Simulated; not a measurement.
# BiF3 (Fm-3m): bands and what follows from them

What do the bands of BiF3 (Fm-3m) imply? The runs give effective masses and transport coefficients.

Computed with an electronic-structure code (DFT r²SCAN, scalar-relativistic, plane waves, PAW, unless a step's input says otherwise).

2 further runs of the same task are left out: 2 set aside as unsound or not needed.

## (1) The starting structure

The structure is cubic, space group Fm-3m (No. 225). The conventional cell has a = 5.785 Å, b = 5.785 Å, c = 5.785 Å, α = 90.00°, β = 90.00°, γ = 90.00°. Bi (site symmetry m-3m) has 8 F at 2.51 Å as nearest neighbours. F (site symmetry m-3m) is surrounded by 8 F at 2.51 Å. Around F (site symmetry -43m) lie 4 Bi at 2.51 Å and 4 F at 2.51 Å.

As a file:

```cif
data_structure
_symmetry_space_group_name_H-M 'Fm-3m'
_symmetry_Int_Tables_number 225
_cell_length_a 5.7853
_cell_length_b 5.7853
_cell_length_c 5.7853
_cell_angle_alpha 90.000
_cell_angle_beta 90.000
_cell_angle_gamma 90.000
_cell_volume 193.63
loop_
_atom_site_label
_atom_site_type_symbol
_atom_site_symmetry_multiplicity
_atom_site_Wyckoff_symbol
_atom_site_fract_x
_atom_site_fract_y
_atom_site_fract_z
_atom_site_occupancy
Bi1 Bi 4 a 0.00000 0.00000 0.00000 1
F1 F 4 b 0.50000 0.00000 0.00000 1
F2 F 8 c 0.25000 0.75000 0.75000 1
```

The cell is the measured one, not relaxed. At r²SCAN, an earlier run found -5.39 GPa for this cell of 12.102 Å³/atom (10×10×10 mesh), mesh gap 4.59 eV. The cell is stretched at this level.

## (2) Bands on a fine mesh

Input file input.yaml:

```yaml
crystal:
  lattice:
    - [0.0, 2.8926488408, 2.8926488408]
    - [2.8926488408, 0.0, 2.8926488408]
    - [2.8926488408, 2.8926488408, 0.0]
  atoms:
    - { symbol: Bi, position: [0.0, 0.0, 0.0] }
    - { symbol: F, position: [0.5, 0.5, 0.5] }
    - { symbol: F, position: [0.25, 0.25, 0.25] }
    - { symbol: F, position: [0.75, 0.75, 0.75] }
basis:
  ecutwfc: 500
  ecutrho_ratio: 4
kpoints:
  mp_grid: { grid: [10, 10, 10] }
hamiltonian:
  xc: r2scan
scf:
  occupations: { method: gaussian, width: 0.05 }
output:
  forces: true
  stress: true
  eigenvalues: true
  eigenstates:
    nscf_kmesh: { grid: [14, 14, 14] }
    de_dk: true
    e_range: [-2.5, 7.085232356831]
  write_density: true
  write_potential: true
  elf: true
  volumetric_format: npy
```

Started as:

```sh
dft run input.yaml --threads 4 --pin off --max-ram 9216MiB --backend cpu --events-out ev --progress --plain --runs-dir out
```

The program printed:

```text
Warning: RAYON_NUM_THREADS=4 ignored (pool sized by the plan → 4); use --threads N
Engine: dft, aarch64-unknown-linux-gnu
Pseudopotentials: kind: paw
Pseudopotential: Bi, paw, valence charge 15, recommended cutoff 500 eV (meta_gga), Bi.paw
Pseudopotential: F, paw, valence charge 7, recommended cutoff 500 eV (meta_gga), F.paw
Functional definition: r2SCAN
  parameter k0 = 0.174
  parameter k1 = 0.065
  parameter a1 = 4.9479
  exchange = r2scan_x(k0 = k0, k1 = k1, a1 = a1)
  correlation = r2scan_c
Crystal: 4 atoms, lattice volume = 48.408 Å³
Basis set: ecut = 500 eV, 1243 PW (Γ), exchange–correlation on 120×120×120 points (64 copies of the dense FFT grid, shifted against one another)
Bands: 22, of which v1, the nominal top of the filled ones, is band 18 counted from 1 (17 counted from 0)
Symmetry: 48 space group operations
Space group: Fm-3m (ITA 225), of the structure as read, at distance tolerance 3.6e-5 Å
k-points: 47 of 1000
Non-local potential: Bi, projectors of the file, l = 0: 2, l = 1: 2, l = 2: 2, l = 3: 2
Non-local potential: F, projectors of the file, l = 0: 2, l = 1: 2, l = 2: 1
PAW form: soft (Blöchl's): semilocal exchange-correlation on the pseudo side does not see the compensation charge
PAW frozen core: Bi, regenerated for the run's functional (the file was generated under x = pbe(κ = 0.804, μ = 0.2195149727645171), c = pbe(β = 0.06672455060314922))
PAW frozen core: F, regenerated for the run's functional (the file was generated under x = pbe(κ = 0.804, μ = 0.2195149727645171), c = pbe(β = 0.06672455060314922))
PAW one-centre angular grid: Bi, 590 points (default); XC on 160 Gauss nodes
PAW one-centre angular grid: F, 302 points (default); XC on 160 Gauss nodes
Initial density: superposition of atomic densities (neutral atoms: chi_scale 0, normalization atom), corrected by the library's trained network
Initial wavefunctions: pseudopotential atomic-orbital guess
Functional: x = r2scan, c = r2scan; τ floored in thin density (d = 2e-4 eV/Å³)
SCF iter   1: F=—  HF=-14841.123068 eV  |F-HF|=—  |Δ(HF+E_count)|=         —  Δρ=1.40e-2  dr2=9.93e-2  dr2_τ=1.05e-1  ethr=1.77e-3  ⟨swp⟩=5.9  Hψ=4795  notcnv=0
preconditioner: auto → none  [insulator: Δε(μ)=4.867 eV  Ē_g=20.080 eV  σ=0.050 eV  W_gap=1.00  n_scr=14 (ndim 8)  ℏωp=32.0 eV  f_vac=0.000  D(μ)=0.00/eV (n_scr^D=0)  ε∞_Penn≈3.5]
SCF iter   2: F=—  HF=-14841.149086 eV  |F-HF|=—  |Δ(HF+E_count)|=   2.60e-2  Δρ=9.94e-3  dr2=1.88e-2  dr2_τ=4.28e-3  ethr=2.76e-4  ⟨swp⟩=2.7  Hψ=2209  notcnv=0
SCF iter   3: F=—  HF=-14841.144703 eV  |F-HF|=—  |Δ(HF+E_count)|=   4.38e-3  Δρ=2.73e-3  dr2=1.73e-3  dr2_τ=2.87e-4  ethr=5.23e-5  ⟨swp⟩=2.0  Hψ=1739  notcnv=0
SCF iter   4: F=—  HF=-14841.144633 eV  |F-HF|=—  |Δ(HF+E_count)|=   6.92e-5  Δρ=1.41e-3  dr2=6.56e-4  dr2_τ=5.95e-5  ethr=4.80e-6  ⟨swp⟩=2.2  Hψ=1338  notcnv=0
SCF iter   5: F=—  HF=-14841.144474 eV  |F-HF|=—  |Δ(HF+E_count)|=   1.59e-4  Δρ=2.06e-4  dr2=1.24e-5  dr2_τ=1.31e-6  ethr=1.82e-6  ⟨swp⟩=2.0  Hψ=1417  notcnv=0
SCF iter   6: F=—  HF=-14841.144477 eV  |F-HF|=—  |Δ(HF+E_count)|=   3.23e-6  Δρ=7.09e-5  dr2=1.62e-6  dr2_τ=1.27e-7  ethr=3.44e-8  ⟨swp⟩=2.1  Hψ=1704  notcnv=0
SCF iter   7: F=—  HF=-14841.144480 eV  |F-HF|=—  |Δ(HF+E_count)|=   2.66e-6  Δρ=1.40e-5  dr2=6.16e-8  dr2_τ=3.88e-9  ethr=4.49e-9  ⟨swp⟩=2.5  Hψ=1666  notcnv=0
SCF iter   8: F=—  HF=-14841.144480 eV  |F-HF|=—  |Δ(HF+E_count)|=  2.91e-10  Δρ=1.61e-6  dr2=6.13e-10  dr2_τ=6.82e-11  ethr=1.71e-10  ⟨swp⟩=2.1  Hψ=1591  notcnv=0
SCF iter   9: F=—  HF=-14841.144480 eV  |F-HF|=—  |Δ(HF+E_count)|=  1.55e-10  Δρ=2.82e-7  dr2=1.49e-11  dr2_τ=2.70e-12  ethr=1.70e-12  ⟨swp⟩=2.0  Hψ=1740  notcnv=0
SCF iter  10: F=-14841.144480 eV  HF=-14841.144480 eV  |F-HF|=3.64e-12  |Δ(HF+E_count)|=  9.09e-12  Δρ=2.45e-8  dr2=1.41e-13  dr2_τ=2.34e-14  ethr=1.00e-12  ⟨swp⟩=6.0  Hψ=5082  notcnv=0
SCF 1 converged in 10 iterations: F = -14841.144480 eV  dr2 = 1.41e-13
NSCF: frozen V_eff on 104 k-points
SCF converged after 10 iterations
Free energy (F): -14841.144480 eV
Harris-Foulkes:  -14841.144480 eV  (|F-HF|=3.64e-12)
Internal energy: -14841.144480 eV  (E = F + TS)
E sigma→0 (E₀):  -14841.144480 eV
Fermi energy:    10.134171 eV
--- Per-component energies (eV) ---
  E_band       = -130.633692
  E_kinetic    = 921.913136
  E_local      = -2569.491317  (includes V_loc(G=0)·N_el)
  E_nonlocal   = 784.512988
  E_hartree    = 852.712686
  E_xc         = -380.519021
  E_vxc        = -505.859970  (∫ρ·V_xc dr)
  E_paw        = -11295.992974  (= ΣΔE_a)
  E_vpaw       = -502.400600  (= ΣTr[D̂ρ^β])
  E_aug_tail   = 0.002443  (compensation charges beyond the density's cutoff)
  E_vtau       = 35.264245  (kinetic-family band-sum trace: ∫τ·v_τ [+ j·A + Jᵃ·Aᵃ] dr)
  E_ewald      = -3155.063793
  E_core_change = 0.781373  (= ΣΔE_core)
  E_smearing   = -0.000000  (= −TS)
  E_closure    = -0.000000  (closes the sum)
  Σ components = -14841.144480   (vs F -14841.144480, Δ=0.00e0)
--- Forces (eV/Å), atoms counted from 1 ---
  atom   1  Bi    -0.00000000     0.00000000    -0.00000000
  atom   2  F      0.00000000     0.00000000     0.00000000
  atom   3  F      0.00000000     0.00000000     0.00000000
  atom   4  F      0.00000000    -0.00000000    -0.00000000
  max |Σ_I F_I| component: 2.78e-17 eV/Å
--- Stress (GPa, compression-positive) ---
       -5.392430       0.000000       0.000000
        0.000000      -5.392430       0.000000
        0.000000      -0.000000      -5.392430
  P = ⅓ Tr σ = -5.3924 GPa (-53.924 kbar)
--- Band table (eV; the first three rows and the last of 47) ---
  k-point 0: bands = ["-15.4224", "-14.5803", "-14.5803", "-14.5803", "-14.5507", "-14.5507", "-14.4445", "-12.3614", "0.4616", "4.4660", "4.4660", "4.4660", "4.9339", "4.9339", "4.9339", "6.8083", "6.8083", "6.8083", "14.3368", "14.3368", "14.3368", "22.5632"]
  k-point 1: bands = ["-15.3878", "-14.7506", "-14.5783", "-14.5783", "-14.5508", "-14.5508", "-14.2776", "-12.3777", "0.2998", "4.2761", "4.4243", "4.4243", "4.8960", "4.8960", "5.1276", "6.8904", "6.8904", "7.0885", "14.1006", "14.3072", "14.3072", "22.7535"]
  k-point 2: bands = ["-15.3115", "-14.9248", "-14.5743", "-14.5743", "-14.5500", "-14.5500", "-14.0972", "-12.4210", "-0.1116", "4.0419", "4.3339", "4.3339", "4.7918", "4.7918", "5.6100", "7.0906", "7.0906", "7.5150", "13.6230", "14.2422", "14.2422", "23.2541"]
  k-point 46: bands = ["-15.2972", "-15.1620", "-14.6015", "-14.5446", "-14.5393", "-14.1425", "-13.9149", "-12.5737", "-1.4530", "3.2968", "3.4309", "4.1760", "5.5818", "5.6822", "6.0220", "7.2277", "7.5225", "7.8414", "13.6715", "14.3181", "14.8428", "22.5076"]
--- Fermi surface from the table of eigenstates not read: on its mesh, or on one of the eight of every second point, the electrons fill whole bands (an insulator's do; a metal wants a denser output.eigenstates.nscf_kmesh) ---
```

It took 8.2 s on 4 threads of Arm Neoverse N1, shared host; peak memory 0.49 GiB.

Result: volume 12.102 Å³/atom, pressure -5.39 GPa, mesh gap 4.59 eV.

Axes a, b and c in the maps are those of this run's conventional cell (a, b, c = 5.785, 5.785, 5.785 Å).

Density in a lattice plane of the grid's cell (edges 5.79 and 5.79 Å, at 0.000 of the third edge), which holds Bi and F.

Values in e/Å³, 12 rows by 12 columns:
```
 5.08  2.91  0.43  0.10  0.19  1.45  4.35  1.45  0.19  0.10  0.42  2.91
 0.70  0.43  0.15  0.07  0.08  0.19  0.31  0.19  0.07  0.07  0.14  0.42
 0.13  0.10  0.07  0.07  0.07  0.10  0.13  0.10  0.07  0.07  0.07  0.10
 0.31  0.19  0.08  0.07  0.15  0.43  0.70  0.42  0.14  0.07  0.07  0.19
 4.35  1.45  0.19  0.10  0.43  2.91  5.08  2.91  0.42  0.10  0.19  1.45
13.07  4.35  0.31  0.13  0.70  5.08  8.16  5.08  0.70  0.13  0.31  4.35
 4.35  1.45  0.19  0.10  0.42  2.91  5.08  2.91  0.43  0.10  0.19  1.45
 0.31  0.19  0.07  0.07  0.14  0.42  0.70  0.43  0.15  0.07  0.08  0.19
 0.13  0.10  0.07  0.07  0.07  0.10  0.13  0.10  0.07  0.07  0.07  0.10
 0.70  0.42  0.14  0.07  0.07  0.19  0.31  0.19  0.08  0.07  0.15  0.43
 5.08  2.91  0.42  0.10  0.19  1.45  4.35  1.45  0.19  0.10  0.43  2.91
 8.16  5.08  0.70  0.13  0.31  4.35 13.07  4.35  0.31  0.13  0.70  5.08
```
Columns run along the first of these edges and rows up along the second, over one cell in 12 and 12 even steps from the bottom left corner. Atoms in the plane (fractional): Bi at (0.00, 0.00), Bi at (0.50, 0.50), F at (0.00, 0.50), F at (0.50, 0.00).

ELF in the same plane.

Values, 12 rows by 12 columns:
```
0.21 0.40 0.36 0.06 0.28 0.77 0.79 0.77 0.28 0.06 0.36 0.40
0.46 0.36 0.11 0.03 0.03 0.28 0.53 0.28 0.03 0.03 0.11 0.36
0.08 0.06 0.03 0.02 0.03 0.06 0.08 0.06 0.03 0.02 0.03 0.06
0.53 0.28 0.03 0.03 0.11 0.36 0.46 0.36 0.11 0.03 0.03 0.28
0.79 0.77 0.28 0.06 0.36 0.40 0.21 0.40 0.36 0.06 0.28 0.77
0.42 0.79 0.53 0.08 0.46 0.21 0.68 0.21 0.46 0.08 0.53 0.79
0.79 0.77 0.28 0.06 0.36 0.40 0.21 0.40 0.36 0.06 0.28 0.77
0.53 0.28 0.03 0.03 0.11 0.36 0.46 0.36 0.11 0.03 0.03 0.28
0.08 0.06 0.03 0.02 0.03 0.06 0.08 0.06 0.03 0.02 0.03 0.06
0.46 0.36 0.11 0.03 0.03 0.28 0.53 0.28 0.03 0.03 0.11 0.36
0.21 0.40 0.36 0.06 0.28 0.77 0.79 0.77 0.28 0.06 0.36 0.40
0.68 0.21 0.46 0.08 0.53 0.79 0.42 0.79 0.53 0.08 0.46 0.21
```
Columns run along the first of these edges and rows up along the second, over one cell in 12 and 12 even steps from the bottom left corner. Atoms in the plane (fractional): Bi at (0.00, 0.00), Bi at (0.50, 0.50), F at (0.00, 0.50), F at (0.50, 0.00).

Both are smooth fields of the valence electrons: close to the nuclei they are not physical.

The highest ELF values outside the cores: 0.82 in the shell around F, 0.6 Å from F.

## (3) Levels about the band edges

Input file input.yaml:

```yaml
crystal:
  lattice:
    - [0.0, 2.8926488408, 2.8926488408]
    - [2.8926488408, 0.0, 2.8926488408]
    - [2.8926488408, 2.8926488408, 0.0]
  atoms:
    - { symbol: Bi, position: [0.0, 0.0, 0.0] }
    - { symbol: F, position: [0.5, 0.5, 0.5] }
    - { symbol: F, position: [0.25, 0.25, 0.25] }
    - { symbol: F, position: [0.75, 0.75, 0.75] }
basis:
  ecutwfc: 500
  ecutrho_ratio: 4
kpoints:
  mp_grid: { grid: [10, 10, 10] }
hamiltonian:
  xc: r2scan
scf:
  occupations: { method: gaussian, width: 0.05 }
output:
  forces: true
  stress: true
  eigenvalues: true
  eigenstates:
    kpoints:
      - [0.214285714, -0.5, -0.285714286]
      - [0.214285714, -0.494475448, -0.280189733]
      - [0.214285714, -0.505524552, -0.291238838]
      - [0.219810267, -0.5, -0.280189733]
      - [0.208761162, -0.5, -0.291238838]
      - [0.219810267, -0.494475448, -0.285714286]
      - [0.208761162, -0.505524552, -0.285714286]
      - [0.218192163, -0.496093552, -0.277901389]
      - [0.210379266, -0.503906448, -0.293527183]
      - [0.218192163, -0.492187103, -0.281807837]
      - [0.210379266, -0.507812897, -0.289620734]
      - [0.222098611, -0.496093552, -0.281807837]
      - [0.206472817, -0.503906448, -0.289620734]
      - [0.220664918, -0.493620796, -0.279335082]
      - [0.207906511, -0.506379204, -0.292093489]
      - [0.0, 0.285714286, 0.285714286]
      - [0.0, 0.291238838, 0.291238838]
      - [0.0, 0.280189733, 0.280189733]
      - [0.005524552, 0.285714286, 0.291238838]
      - [-0.005524552, 0.285714286, 0.280189733]
      - [0.005524552, 0.291238838, 0.285714286]
      - [-0.005524552, 0.280189733, 0.285714286]
      - [0.003906448, 0.289620734, 0.293527183]
      - [-0.003906448, 0.281807837, 0.277901389]
      - [0.003906448, 0.293527183, 0.289620734]
      - [-0.003906448, 0.277901389, 0.281807837]
      - [0.007812897, 0.289620734, 0.289620734]
      - [-0.007812897, 0.281807837, 0.281807837]
      - [0.006379204, 0.292093489, 0.292093489]
      - [-0.006379204, 0.279335082, 0.279335082]
    de_dk: true
    e_range: [-2.887123674138, 2.892603991605]
```

Started as:

```sh
dft run input.yaml --threads 4 --pin off --max-ram 9216MiB --backend cpu --events-out ev --progress --plain --runs-dir out
```

The program printed (excerpt; [...] marks lines left out):

```text
Warning: RAYON_NUM_THREADS=4 ignored (pool sized by the plan → 4); use --threads N
[...]
Pseudopotentials: kind: paw
Pseudopotential: Bi, paw, valence charge 15, recommended cutoff 500 eV (meta_gga), Bi.paw
Pseudopotential: F, paw, valence charge 7, recommended cutoff 500 eV (meta_gga), F.paw
Functional definition: r2SCAN
[...]
Crystal: 4 atoms, lattice volume = 48.408 Å³
Basis set: ecut = 500 eV, 1243 PW (Γ), exchange–correlation on 120×120×120 points (64 copies of the dense FFT grid, shifted against one another)
Bands: 22, of which v1, the nominal top of the filled ones, is band 18 counted from 1 (17 counted from 0)
Symmetry: 48 space group operations
Space group: Fm-3m (ITA 225), of the structure as read, at distance tolerance 3.6e-5 Å
k-points: 47 of 1000
[...]
SCF iter   1: F=—  HF=-14841.123068 eV  |F-HF|=—  |Δ(HF+E_count)|=         —  Δρ=1.40e-2  dr2=9.93e-2  dr2_τ=1.05e-1  ethr=1.77e-3  ⟨swp⟩=5.9  Hψ=4795  notcnv=0
[...]
SCF iter  10: F=-14841.144480 eV  HF=-14841.144480 eV  |F-HF|=3.64e-12  |Δ(HF+E_count)|=  9.09e-12  Δρ=2.45e-8  dr2=1.41e-13  dr2_τ=2.34e-14  ethr=1.00e-12  ⟨swp⟩=6.0  Hψ=5082  notcnv=0
[...]
NSCF: frozen V_eff on 30 k-points
SCF converged after 10 iterations
Free energy (F): -14841.144480 eV
[...]
E sigma→0 (E₀):  -14841.144480 eV
Fermi energy:    10.134171 eV
[...]
--- Forces (eV/Å), atoms counted from 1 ---
  atom   1  Bi    -0.00000000     0.00000000    -0.00000000
  atom   2  F      0.00000000     0.00000000     0.00000000
  atom   3  F      0.00000000     0.00000000     0.00000000
  atom   4  F      0.00000000    -0.00000000    -0.00000000
[...]
--- Stress (GPa, compression-positive) ---
       -5.392430       0.000000       0.000000
        0.000000      -5.392430       0.000000
        0.000000      -0.000000      -5.392430
  P = ⅓ Tr σ = -5.3924 GPa (-53.924 kbar)
--- Band table (eV; the first three rows and the last of 47) ---
[... band rows left out ...]
[...]
```

Wall time 5.8 s (4 threads of Arm Neoverse N1, shared host); peak memory 0.49 GiB.

This gives: volume 12.102 Å³/atom, pressure -5.39 GPa, gap on the mesh 4.59 eV.

## (4) Levels about the band edges

Input file input.yaml:

```yaml
crystal:
  lattice:
    - [0.0, 2.8926488408, 2.8926488408]
    - [2.8926488408, 0.0, 2.8926488408]
    - [2.8926488408, 2.8926488408, 0.0]
  atoms:
    - { symbol: Bi, position: [0.0, 0.0, 0.0] }
    - { symbol: F, position: [0.5, 0.5, 0.5] }
    - { symbol: F, position: [0.25, 0.25, 0.25] }
    - { symbol: F, position: [0.75, 0.75, 0.75] }
basis:
  ecutwfc: 500
  ecutrho_ratio: 4
kpoints:
  mp_grid: { grid: [10, 10, 10] }
hamiltonian:
  xc: r2scan
scf:
  occupations: { method: gaussian, width: 0.05 }
output:
  forces: true
  stress: true
  eigenvalues: true
  eigenstates:
    kpoints:
      - [0.251125726, -0.499986245, -0.248879847]
      - [0.251125726, -0.494461692, -0.243355294]
      - [0.251125726, -0.505510797, -0.254404399]
      - [0.256650278, -0.499986245, -0.243355294]
      - [0.245601173, -0.499986245, -0.254404399]
      - [0.256650278, -0.494461692, -0.248879847]
      - [0.245601173, -0.505510797, -0.248879847]
      - [0.255032174, -0.496079796, -0.24106695]
      - [0.247219277, -0.503892693, -0.256692744]
      - [0.255032174, -0.492173348, -0.244973398]
      - [0.247219277, -0.507799141, -0.252786295]
      - [0.258938623, -0.496079796, -0.244973398]
      - [0.243312829, -0.503892693, -0.252786295]
      - [0.257504929, -0.493607041, -0.242500643]
      - [0.244746522, -0.506365448, -0.25525905]
      - [0.000130765, 0.292809675, 0.292809675]
      - [0.000130765, 0.298334228, 0.298334228]
      - [0.000130765, 0.287285123, 0.287285123]
      - [0.005655318, 0.292809675, 0.298334228]
      - [-0.005393787, 0.292809675, 0.287285123]
      - [0.005655318, 0.298334228, 0.292809675]
      - [-0.005393787, 0.287285123, 0.292809675]
      - [0.004037214, 0.296716124, 0.300622572]
      - [-0.003775683, 0.288903227, 0.284996778]
      - [0.004037214, 0.300622572, 0.296716124]
      - [-0.003775683, 0.284996778, 0.288903227]
      - [0.007943662, 0.296716124, 0.296716124]
      - [-0.007682132, 0.288903227, 0.288903227]
      - [0.006509969, 0.299188879, 0.299188879]
      - [-0.006248438, 0.286430472, 0.286430472]
    de_dk: true
    e_range: [-2.887123674138, 2.892603991605]
```

Started as:

```sh
dft run input.yaml --threads 4 --pin off --max-ram 9216MiB --backend cpu --events-out ev --progress --plain --runs-dir out
```

The program printed (excerpt; [...] marks lines left out):

```text
Warning: RAYON_NUM_THREADS=4 ignored (pool sized by the plan → 4); use --threads N
[...]
Pseudopotentials: kind: paw
Pseudopotential: Bi, paw, valence charge 15, recommended cutoff 500 eV (meta_gga), Bi.paw
Pseudopotential: F, paw, valence charge 7, recommended cutoff 500 eV (meta_gga), F.paw
Functional definition: r2SCAN
[...]
Crystal: 4 atoms, lattice volume = 48.408 Å³
Basis set: ecut = 500 eV, 1243 PW (Γ), exchange–correlation on 120×120×120 points (64 copies of the dense FFT grid, shifted against one another)
Bands: 22, of which v1, the nominal top of the filled ones, is band 18 counted from 1 (17 counted from 0)
Symmetry: 48 space group operations
Space group: Fm-3m (ITA 225), of the structure as read, at distance tolerance 3.6e-5 Å
k-points: 47 of 1000
[...]
SCF iter   1: F=—  HF=-14841.123068 eV  |F-HF|=—  |Δ(HF+E_count)|=         —  Δρ=1.40e-2  dr2=9.93e-2  dr2_τ=1.05e-1  ethr=1.77e-3  ⟨swp⟩=5.9  Hψ=4795  notcnv=0
[...]
SCF iter  10: F=-14841.144480 eV  HF=-14841.144480 eV  |F-HF|=3.64e-12  |Δ(HF+E_count)|=  9.09e-12  Δρ=2.45e-8  dr2=1.41e-13  dr2_τ=2.34e-14  ethr=1.00e-12  ⟨swp⟩=6.0  Hψ=5082  notcnv=0
[...]
NSCF: frozen V_eff on 30 k-points
SCF converged after 10 iterations
Free energy (F): -14841.144480 eV
[...]
E sigma→0 (E₀):  -14841.144480 eV
Fermi energy:    10.134171 eV
[...]
--- Forces (eV/Å), atoms counted from 1 ---
  atom   1  Bi    -0.00000000     0.00000000    -0.00000000
  atom   2  F      0.00000000     0.00000000     0.00000000
  atom   3  F      0.00000000     0.00000000     0.00000000
  atom   4  F      0.00000000    -0.00000000    -0.00000000
[...]
--- Stress (GPa, compression-positive) ---
       -5.392430       0.000000       0.000000
        0.000000      -5.392430       0.000000
        0.000000      -0.000000      -5.392430
  P = ⅓ Tr σ = -5.3924 GPa (-53.924 kbar)
--- Band table (eV; the first three rows and the last of 47) ---
[... band rows left out ...]
[...]
```

Wall time 5.8 s (4 threads of Arm Neoverse N1, shared host); peak memory 0.48 GiB.

This gives: volume 12.102 Å³/atom, pressure -5.39 GPa, mesh gap 4.59 eV.

## (5) Masses at the band edges

Effective masses from the curvatures, in electron masses (holes for the valence edge):

```
      edge  band from the edge  degeneracy     x     y     z  [110]  [111]
   valence                   1           1  1.55  3.81  1.56   2.21   1.94
conduction                   1           1  0.40  0.75  0.75   0.52   0.58
```

The edges lie at k = (0.25, -0.50, -0.25) and (0.00, 0.29, 0.29).

(Continued in part 2 of 2.)
